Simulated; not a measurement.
# H4NCl: one candidate structure, part 2 of 4

Aim: relax H4NCl from this start, scheelite type (I4_1/a, No. 88), and see where it ends.

DFT PBE, scalar-relativistic, plane waves, PAW. Earlier steps stand in the parts before.

### 3 A loose first relaxation

input.yaml reads:

```yaml
crystal:
  lattice:
    - [-2.3655042252, 2.3655042252, 5.1316133068]
    - [2.3655042252, -2.3655042252, 5.1316133068]
    - [2.3655042252, 2.3655042252, -5.1316133068]
  atoms:
    - { symbol: H, position: [0.5942, 0.4863, 0.4093] }
    - { symbol: H, position: [0.2363, 0.327, 0.3921] }
    - { symbol: H, position: [0.077, 0.1849, 0.5907] }
    - { symbol: H, position: [0.9349, 0.8442, 0.6079] }
    - { symbol: H, position: [0.1558, 0.7637, 0.0907] }
    - { symbol: H, position: [0.5137, 0.923, 0.1079] }
    - { symbol: H, position: [0.673, 0.0651, 0.9093] }
    - { symbol: H, position: [0.8151, 0.4058, 0.8921] }
    - { symbol: "N", position: [0.25, 0.75, 0.5] }
    - { symbol: "N", position: [0.5, 0.5, 0.0] }
    - { symbol: Cl, position: [0.75, 0.25, 0.5] }
    - { symbol: Cl, position: [0.0, 0.0, 0.0] }
basis:
  ecutwfc: 420
kpoints:
  mp_grid: { grid: [6, 6, 6] }
hamiltonian:
  xc: pbe
scf:
  occupations: { method: gaussian, width: 0.1 }
  lower_state_search: "off"
output:
  forces: true
  stress: true
  eigenvalues: true
relax:
  adjacent_minimum: "off"
  f_tol: 0.04
  max_steps: 70
  cell: { stress_tol: 0.4 }
```

On the command line:

```
$ dft run input.yaml --threads 1 --pin off --max-ram 2560MiB --backend cpu --events-out ev --progress --plain --runs-dir out
```

The program printed:

```text
Warning: RAYON_NUM_THREADS=1 ignored (pool sized by the plan → 1); use --threads N
Engine: dft, aarch64-unknown-linux-gnu
Pseudopotentials: kind: paw
Pseudopotential: H, paw, valence charge 1, recommended cutoff 420 eV (normal), H.paw
Pseudopotential: N, paw, valence charge 5, recommended cutoff 420 eV (normal), N.paw
Pseudopotential: Cl, paw, valence charge 7, recommended cutoff 420 eV (normal), Cl.paw
Functional definition: PBE
  parameter kappa = 0.804
  parameter beta = 0.06672455060314922
  exchange = pbe_x(kappa = kappa, mu = beta*pi^2/3)
  correlation = pbe_c(beta = beta)
Crystal: 12 atoms, lattice volume = 114.858 Å³
Basis set: ecut = 420 eV, 2233 PW (Γ), exchange–correlation on 90×90×90 points (8 copies of the dense FFT grid, shifted against one another)
Bands: 28, of which v1, the nominal top of the filled ones, is band 16 counted from 1 (15 counted from 0)
Symmetry: 8 space group operations
Space group: I41/a (ITA 88), of the structure as read, at distance tolerance 4.9e-5 Å
k-points: 36 of 216
Non-local potential: H, projectors of the file, l = 0: 2, l = 1: 1
Non-local potential: N, projectors of the file, l = 0: 2, l = 1: 2, l = 2: 1
Non-local potential: Cl, projectors of the file, l = 0: 2, l = 1: 2, l = 2: 2
PAW form: soft (Blöchl's): semilocal exchange-correlation on the pseudo side does not see the compensation charge
PAW one-centre angular grid: H, 110 points (default); XC on 64 Gauss nodes
PAW one-centre angular grid: N, 110 points (default); XC on 64 Gauss nodes
PAW one-centre angular grid: Cl, 110 points (default); XC on 64 Gauss nodes
Initial density: superposition of atomic densities (neutral atoms: chi_scale 0, normalization atom), corrected by the library's trained network
Initial wavefunctions: pseudopotential atomic-orbital guess
Functional: x = pbe(κ = 0.804, μ = 0.2195149727645171), c = pbe(β = 0.06672455060314922)
SCF iter   1: F=—  HF=-3034.210194 eV  |F-HF|=—  |Δ(HF+E_count)|=         —  Δρ=1.07e-2  dr2=1.82e-1  ethr=1.77e-3  ⟨swp⟩=6.4  Hψ=5147  notcnv=0  defer=10
preconditioner: auto → Kerker (q_TF=auto, 2.205 Å⁻¹)  [metal: Δε(μ)=0.071 eV  Ē_g=11.406 eV  σ=0.100 eV  W_gap=0.37  n_scr=14 (ndim 8)  ℏωp=19.6 eV  f_vac=0.004  D(μ)=0.81/eV (n_scr^D=0)]
SCF iter   2: F=—  HF=-3034.203029 eV  |F-HF|=—  |Δ(HF+E_count)|=   7.16e-3  Δρ=5.72e-3  dr2=4.80e-2  ethr=5.70e-4  ⟨swp⟩=1.0  Hψ=1296  notcnv=0  defer=16
preconditioner: auto → none  [insulator: Δε(μ)=0.144 eV  Ē_g=11.389 eV  σ=0.100 eV  W_gap=0.55  n_scr=14 (ndim 8)  ℏωp=19.6 eV  f_vac=0.002  D(μ)=0.95/eV (n_scr^D=0)  ε∞_Penn≈4.0]
SCF iter   3: F=—  HF=-3034.200000 eV  |F-HF|=—  |Δ(HF+E_count)|=   3.03e-3  Δρ=1.18e-3  dr2=2.74e-3  ethr=1.50e-4  ⟨swp⟩=1.0  Hψ=870  notcnv=0  defer=16
SCF iter   4: F=—  HF=-3034.199839 eV  |F-HF|=—  |Δ(HF+E_count)|=   1.61e-4  Δρ=3.24e-4  dr2=1.90e-4  ethr=8.58e-6  ⟨swp⟩=1.0  Hψ=868  notcnv=0  defer=16
SCF iter   5: F=—  HF=-3034.199851 eV  |F-HF|=—  |Δ(HF+E_count)|=   1.20e-5  Δρ=4.45e-5  dr2=1.99e-6  ethr=5.93e-7  ⟨swp⟩=2.0  Hψ=1244  notcnv=0  defer=16
SCF iter   6: F=—  HF=-3034.199848 eV  |F-HF|=—  |Δ(HF+E_count)|=   2.96e-6  Δρ=2.24e-5  dr2=9.11e-7  ethr=6.21e-9  ⟨swp⟩=2.7  Hψ=1545  notcnv=0  defer=16
SCF iter   7: F=-3034.199848 eV  HF=-3034.199848 eV  |F-HF|=2.16e-8  |Δ(HF+E_count)|=   7.35e-8  Δρ=3.46e-6  dr2=2.51e-8  ethr=3.13e-10  ⟨swp⟩=7.4  Hψ=4263  notcnv=0
SCF 1 converged in 7 iterations: F = -3034.199848 eV  dr2 = 2.51e-8
relax step   1: F+E_penalty+E_count = -3034.19984815 eV  Δ(F+E_penalty+E_count) = +0.000e0 eV  max|allowed force component| = 1.474e0 eV/Å  Δτ_max = 0.0000 Å  P = -11.822 GPa  Ω = 114.858 Å³  (7 SCF iters, dr2 threshold 1.00e-7 eV, accepted)
Crystal: 12 atoms, lattice volume = 101.165 Å³
Basis set: ecut = 420 eV, 1993 PW (Γ), exchange–correlation on 90×90×90 points (8 copies of the dense FFT grid, shifted against one another)
Initial density: handed on by an earlier stage of this run
Initial wavefunctions: those handed on with the density
iter 1 solved again at ethr=1.53e-3 eV; its pass at ethr=3.10e-3 eV (dr2=4.89e-1 eV) is discarded
SCF iter   1: F=—  HF=-3036.778354 eV  |F-HF|=—  |Δ(HF+E_count)|=         —  Δρ=1.77e-2  dr2=4.89e-1  ethr=1.53e-3  ⟨swp⟩=1.1  Hψ=5242  notcnv=0
preconditioner: auto → none  [insulator: Δε(μ)=0.489 eV  Ē_g=11.856 eV  σ=0.100 eV  W_gap=0.64  n_scr=14 (ndim 8)  ℏωp=20.9 eV  f_vac=0.000  D(μ)=0.24/eV (n_scr^D=0)  ε∞_Penn≈4.1]
SCF iter   2: F=—  HF=-3036.733692 eV  |F-HF|=—  |Δ(HF+E_count)|=   4.47e-2  Δρ=8.45e-3  dr2=1.12e-1  ethr=1.53e-3  ⟨swp⟩=1.0  Hψ=1008  notcnv=0
SCF iter   3: F=—  HF=-3036.721890 eV  |F-HF|=—  |Δ(HF+E_count)|=   1.18e-2  Δρ=6.04e-4  dr2=1.88e-4  ethr=3.49e-4  ⟨swp⟩=1.1  Hψ=1010  notcnv=0
SCF iter   4: F=—  HF=-3036.722418 eV  |F-HF|=—  |Δ(HF+E_count)|=   5.28e-4  Δρ=1.10e-4  dr2=7.26e-6  ethr=5.88e-7  ⟨swp⟩=2.0  Hψ=1537  notcnv=0
iter 5 did not close the SCF: its close was put off for the readings that it lacked (scf_convergence_deferred on its scf_iter line)
SCF iter   5: F=-3036.722420 eV  HF=-3036.722420 eV  |F-HF|=2.85e-7  |Δ(HF+E_count)|=   1.72e-6  Δρ=2.57e-5  dr2=2.49e-7  ethr=2.27e-8  ⟨swp⟩=2.2  Hψ=1455  notcnv=0
SCF iter   6: F=-3036.722420 eV  HF=-3036.722420 eV  |F-HF|=1.48e-8  |Δ(HF+E_count)|=   3.44e-7  Δρ=5.13e-6  dr2=2.02e-8  ethr=7.77e-10  ⟨swp⟩=3.1  Hψ=3423  notcnv=0
SCF 2 converged in 6 iterations: F = -3036.722420 eV  dr2 = 2.02e-8
relax step   2: F+E_penalty+E_count = -3036.72241994 eV  Δ(F+E_penalty+E_count) = -2.523e0 eV  max|allowed force component| = 1.474e0 eV/Å  Δτ_max = 0.1140 Å  P = -12.456 GPa  Ω = 101.165 Å³  energy of the carried Pulay correction = +2.413e-2 eV  (6 SCF iters, dr2 threshold 1.20e-6 eV, accepted)
Crystal: 12 atoms, lattice volume = 91.373 Å³
Basis set: ecut = 420 eV, 1799 PW (Γ), exchange–correlation on 90×90×90 points (8 copies of the dense FFT grid, shifted against one another)
iter 1 solved again at ethr=5.63e-4 eV; its pass at ethr=3.10e-3 eV (dr2=1.80e-1 eV) is discarded
SCF iter   1: F=—  HF=-3039.000199 eV  |F-HF|=—  |Δ(HF+E_count)|=         —  Δρ=1.31e-2  dr2=1.84e-1  ethr=5.63e-4  ⟨swp⟩=1.3  Hψ=5557  notcnv=0
preconditioner: auto → none  [insulator: Δε(μ)=0.653 eV  Ē_g=12.308 eV  σ=0.100 eV  W_gap=1.00  n_scr=14 (ndim 8)  ℏωp=22.0 eV  f_vac=0.000  D(μ)=0.00/eV (n_scr^D=0)  ε∞_Penn≈4.2]
SCF iter   2: F=—  HF=-3038.977703 eV  |F-HF|=—  |Δ(HF+E_count)|=   2.25e-2  Δρ=6.40e-3  dr2=4.54e-2  ethr=5.63e-4  ⟨swp⟩=1.0  Hψ=1008  notcnv=0
SCF iter   3: F=—  HF=-3038.972420 eV  |F-HF|=—  |Δ(HF+E_count)|=   5.28e-3  Δρ=6.92e-4  dr2=4.11e-4  ethr=1.42e-4  ⟨swp⟩=1.1  Hψ=1053  notcnv=0
SCF iter   4: F=—  HF=-3038.972445 eV  |F-HF|=—  |Δ(HF+E_count)|=   2.49e-5  Δρ=1.62e-4  dr2=1.16e-5  ethr=1.29e-6  ⟨swp⟩=2.6  Hψ=1604  notcnv=0
iter 5 did not close the SCF: its close was put off for the readings that it lacked (scf_convergence_deferred on its scf_iter line)
SCF iter   5: F=-3038.972467 eV  HF=-3038.972467 eV  |F-HF|=4.21e-7  |Δ(HF+E_count)|=   2.15e-5  Δρ=2.08e-5  dr2=1.66e-7  ethr=3.62e-8  ⟨swp⟩=2.0  Hψ=1481  notcnv=0
SCF iter   6: F=-3038.972467 eV  HF=-3038.972467 eV  |F-HF|=7.59e-10  |Δ(HF+E_count)|=   4.81e-7  Δρ=1.01e-6  dr2=4.76e-10  ethr=5.18e-10  ⟨swp⟩=2.4  Hψ=3007  notcnv=0
SCF 3 converged in 6 iterations: F = -3038.972467 eV  dr2 = 4.76e-10
relax step   3: F+E_penalty+E_count = -3038.97246733 eV  Δ(F+E_penalty+E_count) = -2.250e0 eV  max|allowed force component| = 1.369e0 eV/Å  Δτ_max = 0.1154 Å  P = -12.146 GPa  Ω = 91.373 Å³  energy of the carried Pulay correction = +4.337e-2 eV  (6 SCF iters, dr2 threshold 1.20e-6 eV, accepted)
[... from here on, the SCF cycles and remarks between the steps are left out ...]
relax step   4: F+E_penalty+E_count = -3041.02459232 eV  Δ(F+E_penalty+E_count) = -2.052e0 eV  max|allowed force component| = 1.236e0 eV/Å  Δτ_max = 0.1087 Å  P = -9.582 GPa  Ω = 83.230 Å³  energy of the carried Pulay correction = +6.081e-2 eV  (6 SCF iters, dr2 threshold 1.20e-6 eV, accepted)
relax step   5: F+E_penalty+E_count = -3043.32774303 eV  Δ(F+E_penalty+E_count) = -2.303e0 eV  max|allowed force component| = 1.961e0 eV/Å  Δτ_max = 0.1152 Å  P = -4.781 GPa  Ω = 76.823 Å³  energy of the carried Pulay correction = +7.558e-2 eV  (6 SCF iters, dr2 threshold 1.20e-6 eV, accepted)
relax step   6: F+E_penalty+E_count = -3046.35017819 eV  Δ(F+E_penalty+E_count) = -3.022e0 eV  max|allowed force component| = 2.885e0 eV/Å  Δτ_max = 0.1297 Å  P = +3.867 GPa  Ω = 71.362 Å³  energy of the carried Pulay correction = +8.897e-2 eV  (6 SCF iters, dr2 threshold 1.20e-6 eV, accepted)
relax step   7: F+E_penalty+E_count = -3050.03259031 eV  Δ(F+E_penalty+E_count) = -3.682e0 eV  max|allowed force component| = 3.255e0 eV/Å  Δτ_max = 0.1534 Å  P = +20.343 GPa  Ω = 66.665 Å³  energy of the carried Pulay correction = +1.011e-1 eV  (6 SCF iters, dr2 threshold 1.20e-6 eV, accepted)
relax step   8: F+E_penalty+E_count = -3054.12697033 eV  Δ(F+E_penalty+E_count) = -4.094e0 eV  max|allowed force component| = 1.894e0 eV/Å  Δτ_max = 0.1950 Å  P = +34.733 GPa  Ω = 68.139 Å³  energy of the carried Pulay correction = +9.724e-2 eV  (6 SCF iters, dr2 threshold 1.20e-6 eV, accepted)
relax step   9: F+E_penalty+E_count = -3057.17834269 eV  Δ(F+E_penalty+E_count) = -3.051e0 eV  max|allowed force component| = 9.957e-1 eV/Å  Δτ_max = 0.1462 Å  P = +22.396 GPa  Ω = 78.040 Å³  energy of the carried Pulay correction = +7.270e-2 eV  (6 SCF iters, dr2 threshold 1.20e-6 eV, accepted)
relax step  10: F+E_penalty+E_count = -3059.07645093 eV  Δ(F+E_penalty+E_count) = -1.898e0 eV  max|allowed force component| = 1.019e0 eV/Å  Δτ_max = 0.1258 Å  P = +5.976 GPa  Ω = 90.400 Å³  energy of the carried Pulay correction = +4.538e-2 eV  (6 SCF iters, dr2 threshold 1.20e-6 eV, accepted)
relax step  11: F+E_penalty+E_count = -3060.04867390 eV  Δ(F+E_penalty+E_count) = -9.722e-1 eV  max|allowed force component| = 4.055e-1 eV/Å  Δτ_max = 0.1975 Å  P = +4.407 GPa  Ω = 103.063 Å³  energy of the carried Pulay correction = +2.061e-2 eV  (6 SCF iters, dr2 threshold 1.20e-6 eV, accepted)
relax step  12: F+E_penalty+E_count = -3060.42492287 eV  Δ(F+E_penalty+E_count) = -3.762e-1 eV  max|allowed force component| = 1.639e-1 eV/Å  Δτ_max = 0.1485 Å  P = +1.512 GPa  Ω = 108.567 Å³  energy of the carried Pulay correction = +1.072e-2 eV  (6 SCF iters, dr2 threshold 1.20e-6 eV, accepted)
relax step  13: F+E_penalty+E_count = -3060.54437926 eV  Δ(F+E_penalty+E_count) = -1.195e-1 eV  max|allowed force component| = 6.610e-2 eV/Å  Δτ_max = 0.1176 Å  P = -0.203 GPa  Ω = 112.252 Å³  energy of the carried Pulay correction = +4.368e-3 eV  (7 SCF iters, dr2 threshold 1.20e-6 eV, accepted)
relax step  14: F+E_penalty+E_count = -3060.56536977 eV  Δ(F+E_penalty+E_count) = -2.099e-2 eV  max|allowed force component| = 2.787e-2 eV/Å  Δτ_max = 0.0490 Å  P = -0.218 GPa  Ω = 113.901 Å³  energy of the carried Pulay correction = +1.593e-3 eV  (6 SCF iters, dr2 threshold 7.46e-7 eV, accepted)
relax step  15: F+E_penalty+E_count = -3060.58487206 eV  Δ(F+E_penalty+E_count) = -1.950e-2 eV  max|allowed force component| = 3.181e-2 eV/Å  Δτ_max = 0.0281 Å  P = +0.126 GPa  Ω = 113.289 Å³  energy of the carried Pulay correction = +2.619e-3 eV  (6 SCF iters, dr2 threshold 7.90e-7 eV, accepted)
relax step  16: F+E_penalty+E_count = -3060.58159777 eV  Δ(F+E_penalty+E_count) = +3.274e-3 eV  max|allowed force component| = 9.054e-2 eV/Å  Δτ_max = 0.0541 Å  P = +0.039 GPa  Ω = 115.015 Å³  energy of the carried Pulay correction = -2.603e-4 eV  (7 SCF iters, rejected (line search))
relax step  17: F+E_penalty+E_count = -3060.58834787 eV  Δ(F+E_penalty+E_count) = -3.476e-3 eV  max|allowed force component| = 2.222e-2 eV/Å  Δτ_max = 0.0222 Å  P = +0.137 GPa  Ω = 114.456 Å³  energy of the carried Pulay correction = +6.666e-4 eV  (6 SCF iters, accepted)
relax step  18: F+E_penalty+E_count = -3060.58830714 eV  Δ(F+E_penalty+E_count) = +4.072e-5 eV  max|allowed force component| = 3.756e-2 eV/Å  Δτ_max = 0.0122 Å  P = -0.115 GPa  Ω = 114.832 Å³  energy of the carried Pulay correction = +4.236e-5 eV  (6 SCF iters, accepted)
Initial wavefunctions: pseudopotential atomic-orbital guess (no wavefunctions were taken with the density)
iter 1 solved again at ethr=5.39e-8 eV; its pass at ethr=3.10e-3 eV (dr2=1.73e-5 eV) is discarded
SCF iter   1: F=—  HF=-3060.588477 eV  |F-HF|=—  |Δ(HF+E_count)|=         —  Δρ=1.58e-4  dr2=1.73e-6  ethr=5.39e-8  ⟨swp⟩=3.3  Hψ=7433  notcnv=0
preconditioner: auto → none  [insulator: Δε(μ)=4.191 eV  Ē_g=15.792 eV  σ=0.100 eV  W_gap=1.00  n_scr=14 (ndim 8)  ℏωp=19.6 eV  f_vac=0.008  D(μ)=0.00/eV (n_scr^D=0)  ε∞_Penn≈2.5]
SCF iter   2: F=—  HF=-3060.588779 eV  |F-HF|=—  |Δ(HF+E_count)|=   3.03e-4  Δρ=7.94e-5  dr2=4.33e-7  ethr=5.40e-9  ⟨swp⟩=2.3  Hψ=1556  notcnv=0
SCF iter   3: F=—  HF=-3060.588884 eV  |F-HF|=—  |Δ(HF+E_count)|=   1.05e-4  Δρ=1.74e-6  dr2=2.16e-9  ethr=2.40e-11  ⟨swp⟩=5.2  Hψ=4673  notcnv=0
iter 4 did not close the SCF: its close was put off for the readings that it lacked (scf_convergence_deferred on its scf_iter line)
SCF iter   4: F=-3060.588884 eV  HF=-3060.588884 eV  |F-HF|=2.94e-10  |Δ(HF+E_count)|=   4.48e-9  Δρ=4.04e-7  dr2=5.49e-11  ethr=6.74e-12  ⟨swp⟩=2.8  Hψ=1559  notcnv=0
iter 5 did not close the SCF: its close was put off for the readings that it lacked (scf_convergence_deferred on its scf_iter line)
SCF iter   5: F=-3060.588884 eV  HF=-3060.588884 eV  |F-HF|=1.36e-11  |Δ(HF+E_count)|=  2.95e-10  Δρ=4.23e-8  dr2=1.25e-12  ethr=1.00e-12  ⟨swp⟩=1.7  Hψ=1280  notcnv=0
SCF iter   6: F=-3060.588884 eV  HF=-3060.588884 eV  |F-HF|=4.55e-13  |Δ(HF+E_count)|=  1.27e-11  Δρ=3.74e-9  dr2=1.14e-14  ethr=1.00e-12  ⟨swp⟩=1.0  Hψ=2154  notcnv=0
SCF 19 converged in 6 iterations: F = -3060.588884 eV  dr2 = 1.14e-14
relax step  19: F+E_penalty+E_count = -3060.58888390 eV  Δ(F+E_penalty+E_count) = -5.768e-4 eV  max|allowed force component| = 3.770e-2 eV/Å  Δτ_max = 0.0000 Å  P = -0.009 GPa  Ω = 114.832 Å³  stress off target by 5.35e-2 GPa  SCF on the basis re-selected at this cell (its energy is not comparable with the rows above)  (6 SCF iters)
basis re-selected at this cell: Δ(F+E_penalty+E_count) = -5.768e-4 eV, ΔP = +0.106 GPa vs the last step (what re-selecting the basis moved, of the pressure what is left beyond the Pulay correction that the steps carried, after the strain that the cell walked since its last selection, with what the two solves' SCF thresholds leave and, on support functions, any second-order correction that the steps lacked; it is no measure of the basis error at this ecutwfc). This SCF's stress stands 5.35e-2 GPa from its target on what of the cell is left free (relax.cell.stress_tol is 4.00e-1 GPa) and its largest allowed force component is 3.77e-2 eV/Å (relax.f_tol is 4.00e-2 eV/Å): within both
SCF converged after 6 iterations
Free energy (F): -3060.588884 eV
Harris-Foulkes:  -3060.588884 eV  (|F-HF|=4.55e-13)
Internal energy: -3060.588884 eV  (E = F + TS)
E sigma→0 (E₀):  -3060.588884 eV
Fermi energy:    3.166482 eV
--- Per-component energies (eV) ---
  E_band       = -193.994875
  E_kinetic    = 693.977658
  E_local      = -1287.248529  (includes V_loc(G=0)·N_el)
  E_nonlocal   = 161.760324
  E_hartree    = 381.580128
  E_xc         = -403.947669
  E_vxc        = -486.362377  (∫ρ·V_xc dr)
  E_paw        = -1579.204567  (= ΣΔE_a)
  E_vpaw       = -39.272828  (= ΣTr[D̂ρ^β])
  E_aug_tail   = -0.009380  (compensation charges beyond the density's cutoff)
  E_ewald      = -1027.496849
  E_smearing   = -0.000000  (= −TS)
  E_closure    = -0.000000  (closes the sum)
  Σ components = -3060.588884   (vs F -3060.588884, Δ=0.00e0)
--- Forces (eV/Å), atoms counted from 1 ---
  atom   1  H     -0.00131632    -0.03770455     0.01319296
  atom   2  H      0.03770455    -0.00131632     0.01319296
  atom   3  H      0.00131632     0.03770455     0.01319296
  atom   4  H     -0.03770455     0.00131632     0.01319296
  atom   5  H      0.00131632     0.03770455    -0.01319296
  atom   6  H     -0.03770455     0.00131632    -0.01319296
  atom   7  H     -0.00131632    -0.03770455    -0.01319296
  atom   8  H      0.03770455    -0.00131632    -0.01319296
  atom   9  N      0.00000000     0.00000000     0.00000000
  atom  10  N      0.00000000     0.00000000     0.00000000
  atom  11  Cl     0.00000000     0.00000000     0.00000000
  atom  12  Cl     0.00000000     0.00000000     0.00000000
  max |Σ_I F_I| component: 1.86e-17 eV/Å
--- Stress (GPa, compression-positive) ---
        0.013443      -0.000000       0.000000
        0.000000       0.013443      -0.000000
        0.000000       0.000000      -0.053490
  P = ⅓ Tr σ = -0.0089 GPa (-0.089 kbar)
--- Band table (eV; the first three rows and the last of 36) ---
  k-point 0: bands = ["-17.5055", "-17.1693", "-11.7192", "-11.1705", "-7.0958", "-6.7862", "-6.7862", "-6.6441", "-6.6441", "-6.4925", "-0.5821", "-0.0446", "-0.0446", "0.6299", "0.6299", "1.0146", "5.2600", "7.5054", "8.0476", "8.2757", "9.5581", "9.5581", "10.0359", "10.5046", "10.5046", "11.6225", "11.7549", "11.7549"]
  k-point 1: bands = ["-17.4727", "-17.1869", "-11.7307", "-11.2082", "-7.0655", "-6.8034", "-6.7948", "-6.6830", "-6.6704", "-6.4079", "-0.6004", "-0.1154", "-0.1047", "0.2635", "0.7121", "1.0592", "6.0473", "8.0344", "8.4720", "8.6544", "9.0414", "9.3642", "9.9672", "10.2117", "10.4313", "11.2906", "11.3619", "11.9045"]
  k-point 2: bands = ["-17.3948", "-17.2363", "-11.6777", "-11.3176", "-7.0898", "-7.0058", "-6.7579", "-6.6823", "-6.6239", "-6.3879", "-0.5525", "-0.2405", "-0.0024", "0.0147", "0.8321", "1.0367", "7.4664", "7.5878", "8.1535", "9.6556", "9.6756", "9.6969", "9.7264", "10.2842", "10.4377", "10.7728", "12.2077", "12.6753"]
  k-point 35: bands = ["-17.3351", "-17.3351", "-11.5249", "-11.5249", "-6.9706", "-6.9706", "-6.6234", "-6.6234", "-6.4611", "-6.4611", "-0.0547", "-0.0547", "-0.0321", "-0.0321", "0.7978", "0.7978", "6.6311", "6.6311", "7.8244", "7.8244", "7.8447", "7.8447", "11.4011", "11.4011", "11.4016", "11.4016", "12.0976", "12.0976"]
--- Relaxed structure (18 steps of the walk, 17 accepted, 1 SCFs on fresh bases) ---
  F+E_penalty+E_count = -3060.58888390 eV   max|allowed force component| = 3.770e-2 eV/Å   (the final SCF, on the basis selected at the relaxed cell)
  cell:  # Å, volume = 114.8325 Å³
    - [-2.3908205773943676, 2.3908205773943676, 5.022393749120206]
    - [2.3908205773943676, -2.3908205773943676, 5.022393749120206]
    - [2.3908205773943676, 2.3908205773943676, -5.022393749120206]
  atoms:
    - { symbol: H, position: [0.6189186433078984, 0.44114832350761984, 0.17936758070240938] }
    - { symbol: H, position: [0.19114832350761976, 0.5117807428052105, 0.32222968019972137] }
    - { symbol: H, position: [0.2617807428052105, 0.43955106260548893, 0.8206324192975907] }
    - { symbol: H, position: [1.1895510626054888, 0.8689186433078983, 0.6777703198002785] }
    - { symbol: H, position: [0.13108135669210152, 0.8088516764923801, 0.3206324192975906] }
    - { symbol: H, position: [0.5588516764923803, 0.7382192571947896, 0.1777703198002786] }
    - { symbol: H, position: [0.4882192571947895, -0.18955106260548907, 0.6793675807024092] }
    - { symbol: H, position: [0.5604489373945112, 0.3810813566921016, 0.8222296801997218] }
    - { symbol: N, position: [0.25000000000000006, 0.75, 0.5] }
    - { symbol: N, position: [0.5, 0.5, -9.715825935683323e-19] }
    - { symbol: Cl, position: [0.75, 0.25000000000000006, 0.5] }
    - { symbol: Cl, position: [1.293960053539219e-19, -7.629321850044188e-19, -9.715825935683365e-19] }
```

Run time: 2.2 min. Hardware: 1 thread of Arm Neoverse V1, shared host; peak memory 0.43 GiB.

Step by step:

```csv
step,energy from step 1 (eV/cell),largest force component (eV/Å),pressure (GPa),volume (Å³)
1,0.0000,1.4738,-11.82,114.86
2,-2.5226,1.4744,-12.46,101.17
3,-4.7726,1.3688,-12.15,91.37
4,-6.8247,1.2364,-9.58,83.23
5,-9.1279,1.9612,-4.78,76.82
6,-12.1503,2.8855,3.87,71.36
7,-15.8327,3.2548,20.34,66.67
8,-19.9271,1.8938,34.73,68.14
9,-22.9785,0.9957,22.40,78.04
10,-24.8766,1.0188,5.98,90.40
11,-25.8488,0.4055,4.41,103.06
12,-26.2251,0.1639,1.51,108.57
13,-26.3445,0.0661,-0.20,112.25
14,-26.3655,0.0279,-0.22,113.90
15,-26.3850,0.0318,0.13,113.29
16,-26.3818,0.0905,0.04,115.02
17,-26.3885,0.0222,0.14,114.46
18,-26.3885,0.0376,-0.12,114.83
19,-26.3890,0.0377,-0.01,114.83
```

Step 1 is the start. Step 19 repeats the geometry before it on a plane-wave basis chosen anew for that cell, so its energy need not be comparable with the rows above. Step 16 was tried and not accepted.

Lengths and angles in the start's conventional setting:

|  | before | after | change |
| --- | --- | --- | --- |
| a (Å) | 4.731 | 4.782 | +1.1 % |
| b (Å) | 4.731 | 4.782 | +1.1 % |
| c (Å) | 10.263 | 10.045 | -2.1 % |
| volume (Å³/atom) | 9.57 | 9.57 | 0.0 % |
| shortest distance (Å) | 1.608 | 1.043 | -35.1 % |
| space group (0.01 Å) | I4_1/a | I4_1/amd | changed |

The run keeps the 8 symmetry operations of the start, so it could not have lowered the symmetry.

(Part 2 of 4 ends here.)
